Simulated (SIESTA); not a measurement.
Crystal: NiO2.

```
Ni O
1.0
     1.40213    0.80952    6.97429
    -1.40213    0.80952    6.97429
     0.00000   -1.61904    6.97429
Ni O
1 2
Cartesian
  0.0000 0.0000 0.0000
  0.0000 0.0000 7.9254
  0.0000 0.0000 12.9975
```

The cell comes from a database or a generator and needn't be the stable form of this composition.

```yaml
Program: SIESTA 5.4.2
Task: single point
Functional: PBEsol
Potentials_or_basis: PseudoDojo 0.4 standard (PBEsol files)
Basis: DZP (energy shift 0.003 Ry; two zetas on semicore shells)
Grid_cutoff: 800 Ry
Energy_shift: 0.003 Ry
k_mesh: 11 × 11 × 11
Occupations: fermi-dirac, width 0.05 eV
Spin: collinear spin, ferromagnetic start
Starting_moments: "[1.0, 0.0, 0.0] μB"
```

On this cell: pressure -2.1 GPa; largest force 0.172 eV/Å; net moment 0.00 μB per cell; band gap on the k mesh 1.20 eV, indirect (least direct gap 1.47 eV).

The same run follows on a disturbed copy (atoms moved at random, drawn with an rms of 0.05 Å):

```
Ni O
1.0
     1.40213    0.80952    6.97429
    -1.40213    0.80952    6.97429
     0.00000   -1.61904    6.97429
Ni O
1 2
Cartesian
  -0.0320 0.0082 0.0522
  0.0260 0.0275 7.9121
  0.0051 -0.0250 12.9641
```

Task: What does the disturbed cell give?

Result: The energy moves by +45.0 meV/atom; pressure -2.1 GPa; largest force 2.684 eV/Å; net moment 0.00 μB per cell; band gap on the k mesh 1.06 eV, indirect (least direct gap 1.26 eV).

Forces on the atoms (eV/Å):
```
Ni   1.240  0.010 -2.380
O   -0.892 -0.356  0.965
O   -0.348  0.345  1.416
```

Stress tensor (GPa, compression positive):
```
-1.28  0.89 -1.45
 0.89 -2.94 -2.27
-1.45 -2.27 -2.07
```

Caveats: short orbitals over semicore shells can move pressures by several GPa; an odd mesh through Γ misses points on the zone boundary, where band edges often lie; the basis of atomic orbitals isn't converged, which shifts pressures, moduli and gaps.

Timing: of two timed runs behind this (PBEsol single point; inputs of 3 atoms), the shorter needed 5.5 min of wall time and the longer 6.9 min, on one thread of Arm Neoverse V1. Launch command of the longer: `siesta < NiO2.fdf > NiO2.out 2>&1`. The hosts were shared, so the times are rough.
